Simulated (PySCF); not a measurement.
# ReH₆O₆−: ligand-field states, part 2 of 2

PySCF 2.14.0. Atoms count from 0.

## (6) Ligand-field states: state-averaged CASSCF (axial bond length × 1.1)

Job settings and geometry (Å):

```
{"job": {"kind": "lf", "basis": {"metal": "x2c-TZVPall", "ligand": "x2c-SVPall"}, "nevpt": true, "reuse": true}, "charge": -1, "metal": "Re", "open_shell": "d2"}
Re     0.000000     0.000000     0.000000
O      0.000000     0.000000     2.101000
H      0.800000     0.000000     2.641000
O      0.000000     0.000000    -2.101000
H     -0.800000     0.000000    -2.641000
O      1.910000     0.000000     0.000000
H      2.450000     0.800000     0.000000
O     -1.910000     0.000000     0.000000
H     -2.450000    -0.800000     0.000000
O      0.000000     1.910000     0.000000
H      0.000000     2.450000     0.800000
O     -0.000000    -1.910000     0.000000
H     -0.000000    -2.450000    -0.800000
```

With the program's defaults for keys left out, this is: state-averaged CASSCF of the metal d shell, SC-NEVPT2 on the averaged canonical orbitals, state-interaction spin-orbit coupling.

Standard output:

```text
basis functions 195, electrons 130, active (2e, 5o)
start from the orbitals of the previous structure
stage 1: DIIS on the effective Fock matrix, level shift 0.30
cycle   1  E = -17142.2034469954  dE = -1.714e+04  max|g| = 2.088e+01
cycle   2  E = -17142.8964835089  dE = -6.930e-01  max|g| = 1.948e-01
cycle   3  E = -17142.9193362262  dE = -2.285e-02  max|g| = 5.016e-02
cycle   4  E = -17142.9215036458  dE = -2.167e-03  max|g| = 1.172e-02
cycle   5  E = -17142.9218048130  dE = -3.012e-04  max|g| = 5.816e-03
cycle   6  E = -17142.9219042702  dE = -9.946e-05  max|g| = 2.961e-03
cycle   7  E = -17142.9219276008  dE = -2.333e-05  max|g| = 1.398e-03
cycle   8  E = -17142.9219340801  dE = -6.479e-06  max|g| = 9.320e-04
cycle   9  E = -17142.9219365821  dE = -2.502e-06  max|g| = 6.235e-04
cycle  10  E = -17142.9219372153  dE = -6.332e-07  max|g| = 3.947e-04
cycle  11  E = -17142.9219374190  dE = -2.037e-07  max|g| = 2.353e-04
cycle  12  E = -17142.9219374888  dE = -6.977e-08  max|g| = 1.329e-04
cycle  13  E = -17142.9219375120  dE = -2.322e-08  max|g| = 7.328e-05
cycle  14  E = -17142.9219375187  dE = -6.672e-09  max|g| = 4.014e-05
cycle  15  E = -17142.9219375208  dE = -2.074e-09  max|g| = 2.850e-05
cycle  16  E = -17142.9219375216  dE = -8.113e-10  max|g| = 1.444e-05
cycle  17  E = -17142.9219375218  dE = -2.183e-10  max|g| = 9.869e-06
converged average energy = -17142.9219375218

 mult deg   label        CASSCF/cm-1   NEVPT2/cm-1
   3   1   3Ag                 0.0           0.0
   3   1   3Ag              1724.3        1320.0
   3   1   3Ag              4454.9        4891.9
   1   1   1Ag              8593.8        6523.6
   1   1   1Ag              9010.2        7540.5
   1   1   1Ag             10885.6        9161.3
   1   1   1Ag             13404.6       12443.7
   1   1   1Ag             14221.1       12696.4
   1   1   1Ag             25065.2       21290.9
   3   1   3Ag             36272.3       35634.4
   3   1   3Ag             35164.2       35879.5
   3   1   3Ag             38567.3       38631.9
   1   1   1Ag             43033.6       41744.4
   1   1   1Ag             43707.4       42132.0
   1   1   1Ag             45552.9       44293.1
   3   1   3Ag             49608.4       47872.9
   3   1   3Ag             53016.9       51562.8
   1   1   1Ag             56641.7       54017.1
   3   1   3Ag             58991.8       56211.9
   1   1   1Ag             60068.3       57602.9
   1   1   1Ag             63319.4       60303.4
   1   1   1Ag             82937.2       79211.9
   3   1   3Ag             81810.9       82365.6
   1   1   1Ag             90512.6       88365.7
   1   1   1Ag            113787.7      107301.2

spin-orbit levels / cm-1
      0.00  x1  3Ag 0.72 3Ag 0.22
    270.47  x1  3Ag 0.62 3Ag 0.33
    869.34  x1  3Ag 0.82 3Ag 0.12 1Ag 0.04
   1658.94  x1  3Ag 0.62 3Ag 0.19 1Ag 0.12
   1986.35  x1  3Ag 0.63 3Ag 0.21 1Ag 0.09
   4555.85  x1  3Ag 0.64 3Ag 0.35
   7085.28  x1  3Ag 0.71 3Ag 0.11 3Ag 0.08
   7385.31  x1  3Ag 0.70 3Ag 0.16 3Ag 0.05
   7555.18  x1  3Ag 0.65 3Ag 0.18 3Ag 0.10
   9494.78  x1  1Ag 0.81 3Ag 0.11 3Ag 0.04
  10272.59  x1  1Ag 0.81 3Ag 0.14
  11704.51  x1  1Ag 0.88 3Ag 0.09
  14648.44  x1  1Ag 0.95
  15091.65  x1  1Ag 0.95
  24159.69  x1  1Ag 0.91 3Ag 0.03
  36900.63  x1  3Ag 0.53 3Ag 0.44
  36913.69  x1  3Ag 0.56 3Ag 0.42
  37583.25  x1  3Ag 0.83 3Ag 0.08 3Ag 0.04
  37814.61  x1  3Ag 0.81 3Ag 0.09 3Ag 0.05
  38547.19  x1  3Ag 0.36 3Ag 0.31 3Ag 0.30
  39143.01  x1  3Ag 0.51 3Ag 0.39 1Ag 0.07
  40600.80  x1  3Ag 0.76 1Ag 0.18
  40882.16  x1  3Ag 0.73 1Ag 0.16 3Ag 0.04
  42401.80  x1  3Ag 0.65 3Ag 0.18 3Ag 0.14
  45208.51  x1  1Ag 0.62 3Ag 0.14 1Ag 0.13
  45651.08  x1  1Ag 0.64 3Ag 0.14 1Ag 0.13
  47298.89  x1  1Ag 0.88 3Ag 0.04 3Ag 0.03
  49997.94  x1  3Ag 0.90
  50050.82  x1  3Ag 0.90
  50154.17  x1  3Ag 0.89 3Ag 0.04
```

Wall time 21 s (1 thread of Arm Neoverse V1, shared host); peak memory 0.58 GiB.

Warnings kept with the result: strongly covalent, metal-shell active space is small for this complex; spin Hamiltonian not valid, low-lying orbital states.

From this job:

| quantity | value |
| --- | --- |
| spin-orbit constant ζ | 3130 cm⁻¹ |

Powder susceptibility:

| T (K) | χT (cm³ K/mol) | μ(eff) |
| --- | --- | --- |
| 2 | 0.002 | 0.11 |
| 20 | 0.015 | 0.35 |
| 100 | 0.074 | 0.77 |
| 300 | 0.185 | 1.22 |

## (7) Ligand-field states: state-averaged CASSCF (axial bond length × 1.2)

Settings changed since step 6:

```diff
@@ -2,6 +2,6 @@
 Re     0.000000     0.000000     0.000000
-O      0.000000     0.000000     2.101000
-H      0.800000     0.000000     2.641000
-O      0.000000     0.000000    -2.101000
-H     -0.800000     0.000000    -2.641000
+O      0.000000     0.000000     2.292000
+H      0.800000     0.000000     2.832000
+O      0.000000     0.000000    -2.292000
+H     -0.800000     0.000000    -2.832000
 O      1.910000     0.000000     0.000000
```

Level: state-averaged CASSCF of the metal d shell, SC-NEVPT2 on the averaged canonical orbitals, state-interaction spin-orbit coupling.

Standard output:

```text
basis functions 195, electrons 130, active (2e, 5o)
start from the orbitals of the previous structure
stage 1: DIIS on the effective Fock matrix, level shift 0.30
cycle   1  E = -17141.5885078319  dE = -1.714e+04  max|g| = 3.287e+01
cycle   2  E = -17142.8338261184  dE = -1.245e+00  max|g| = 2.914e-01
cycle   3  E = -17142.8838730706  dE = -5.005e-02  max|g| = 7.635e-02
cycle   4  E = -17142.8897528008  dE = -5.880e-03  max|g| = 2.239e-02
cycle   5  E = -17142.8907616200  dE = -1.009e-03  max|g| = 9.909e-03
cycle   6  E = -17142.8911158054  dE = -3.542e-04  max|g| = 6.557e-03
cycle   7  E = -17142.8912178450  dE = -1.020e-04  max|g| = 4.316e-03
cycle   8  E = -17142.8912491355  dE = -3.129e-05  max|g| = 2.666e-03
cycle   9  E = -17142.8912588130  dE = -9.677e-06  max|g| = 1.674e-03
cycle  10  E = -17142.8912618283  dE = -3.015e-06  max|g| = 1.008e-03
...
cycle  28  E = -17142.8912635671  dE = -1.819e-11  max|g| = 1.417e-05
cycle  29  E = -17142.8912635671  dE = -1.455e-11  max|g| = 1.339e-05
cycle  30  E = -17142.8912635672  dE = -1.455e-11  max|g| = 1.293e-05
cycle  31  E = -17142.8912635672  dE =  0.000e+00  max|g| = 1.251e-05
cycle  32  E = -17142.8912635672  dE = -1.091e-11  max|g| = 1.199e-05
cycle  33  E = -17142.8912635672  dE = -1.455e-11  max|g| = 1.156e-05
cycle  34  E = -17142.8912635672  dE =  7.276e-12  max|g| = 1.126e-05
cycle  35  E = -17142.8912635672  dE = -7.276e-12  max|g| = 1.118e-05
cycle  36  E = -17142.8912635672  dE =  3.638e-12  max|g| = 1.122e-05
cycle  37  E = -17142.8912635672  dE = -7.276e-12  max|g| = 1.022e-05
cycle  38  E = -17142.8912635672  dE = -2.183e-11  max|g| = 9.294e-06
converged average energy = -17142.8912635672

 mult deg   label        CASSCF/cm-1   NEVPT2/cm-1
   3   1   3Ag                 0.0           0.0
   3   1   3Ag              2549.5        1914.0
   1   1   1Ag              7834.9        4776.0
   1   1   1Ag              8830.8        7692.3
   3   1   3Ag              6850.2        7799.3
   1   1   1Ag             11903.5        9878.7
   1   1   1Ag             15851.7       15314.7
   1   1   1Ag             16672.3       15489.7
   1   1   1Ag             27013.2       23741.0
   3   1   3Ag             25342.2       24230.6
   3   1   3Ag             26957.0       28050.0
   3   1   3Ag             29644.4       29925.8
   1   1   1Ag             32638.3       30305.0
   1   1   1Ag             34354.8       34055.9
   1   1   1Ag             36539.2       35644.3
   3   1   3Ag             50258.0       48600.5
   3   1   3Ag             55432.2       54669.6
   1   1   1Ag             57827.1       54956.7
   3   1   3Ag             62366.3       59943.0
   1   1   1Ag             64292.6       60379.7
   1   1   1Ag             62854.7       60783.0
   1   1   1Ag             66732.8       64050.4
   3   1   3Ag             73646.2       74419.9
   1   1   1Ag             81453.9       79853.6
   1   1   1Ag            117079.0      111085.5

spin-orbit levels / cm-1
      0.00  x1  3Ag 0.77 3Ag 0.14
    415.09  x1  3Ag 0.68 3Ag 0.28
   1035.89  x1  3Ag 0.87 3Ag 0.06 1Ag 0.03
   2007.02  x1  3Ag 0.61 1Ag 0.22 3Ag 0.10
   2791.67  x1  3Ag 0.76 3Ag 0.10 1Ag 0.10
   4964.03  x1  3Ag 0.69 3Ag 0.30
   8205.83  x1  1Ag 0.67 3Ag 0.20 3Ag 0.10
   8852.20  x1  1Ag 0.45 3Ag 0.31 3Ag 0.18
   9446.56  x1  3Ag 0.64 1Ag 0.18 3Ag 0.09
  10172.17  x1  3Ag 0.82 1Ag 0.04 3Ag 0.04
  11123.80  x1  3Ag 0.62 1Ag 0.36
  12738.25  x1  1Ag 0.74 3Ag 0.24
  17308.13  x1  1Ag 0.92
  17725.66  x1  1Ag 0.93
  25407.42  x1  3Ag 0.45 1Ag 0.40 3Ag 0.06
  26330.56  x1  3Ag 0.91 3Ag 0.06
  26476.33  x1  3Ag 0.89 3Ag 0.06
  27352.16  x1  1Ag 0.45 3Ag 0.44 3Ag 0.05
  29908.39  x1  3Ag 0.75 1Ag 0.18
  30316.97  x1  3Ag 0.67 3Ag 0.24 1Ag 0.03
  30750.72  x1  3Ag 0.74 3Ag 0.10 1Ag 0.05
  31116.00  x1  3Ag 0.52 1Ag 0.32 3Ag 0.14
  32397.14  x1  3Ag 0.80 1Ag 0.14
  33929.08  x1  3Ag 0.66 3Ag 0.22 3Ag 0.07
  35350.64  x1  1Ag 0.46 3Ag 0.34 3Ag 0.18
  37378.19  x1  1Ag 0.83 3Ag 0.11 3Ag 0.04
  38797.97  x1  1Ag 0.92 3Ag 0.05
  50660.90  x1  3Ag 0.93 3Ag 0.03
  50665.51  x1  3Ag 0.94
  50707.37  x1  3Ag 0.95
```

Run time: 34 s. Hardware: 1 thread of Arm Neoverse V1, shared host; peak memory 0.58 GiB.

Warnings kept with the result: strongly covalent, metal-shell active space is small for this complex; spin Hamiltonian not valid, low-lying orbital states.

In short:

| quantity | value |
| --- | --- |
| spin-orbit constant ζ | 3091 cm⁻¹ |

Powder susceptibility:

| T (K) | χT (cm³ K/mol) | μ(eff) |
| --- | --- | --- |
| 2 | 0.001 | 0.10 |
| 20 | 0.012 | 0.31 |
| 100 | 0.059 | 0.69 |
| 300 | 0.168 | 1.16 |

## (8) The runs side by side

From the NEVPT2 states (cm⁻¹; the spread is that of the fitted one-electron ligand-field levels):

| step | setting | ground state | next state | orbital spread | Racah B | ζ | μ(eff), 300 K |
| --- | --- | --- | --- | --- | --- | --- | --- |
| 2 | as given | 3Ag | 3Eg at 111 | 45792 | 460 | 3128 | 1.15 |
| 5 | axial bond length × 1.05 | 3Ag | 3Ag at 792 | 48000 | 513 | 3139 | 1.20 |
| 6 | axial bond length × 1.1 | 3Ag | 3Ag at 1320 | 50248 | 539 | 3130 | 1.22 |
| 7 | axial bond length × 1.2 | 3Ag | 3Ag at 1914 | 53675 | 537 | 3091 | 1.16 |

## (9) What came out

This closing draws on all 2 parts.

| quantity | value |
| --- | --- |
| spin-orbit constant ζ (step 2, state-averaged CASSCF) | 3128 cm⁻¹ |
| ground multiplicity, μ(eff) at 300 K (step 2, 6 donors at 1.91 Å) | 3, 1.15 μB |
| ground multiplicity, μ(eff) at 300 K (step 5, 6 donors at 1.91 to 2.01 Å) | 3, 1.20 μB |
| ground multiplicity, μ(eff) at 300 K (step 6, 6 donors at 1.91 to 2.10 Å) | 3, 1.22 μB |
| ground multiplicity, μ(eff) at 300 K (step 7, 6 donors at 1.91 to 2.29 Å) | 3, 1.16 μB |

**Reading.** In step 2, χT goes from 0.02 at 2 K to 0.17 cm³ K/mol at 300 K, as higher levels fill or mix in. Steps 3, 4 are set aside: its active space failed the test for the metal's shell. The spread of the ligand-field levels runs from 45792 cm⁻¹ (as given) to 53675 cm⁻¹ (axial bond length × 1.2); μ(eff) at 300 K: 1.15 to 1.22 μB. The bonding is strongly covalent, and an active space of the metal's shell alone is small for it, so these values are rough.
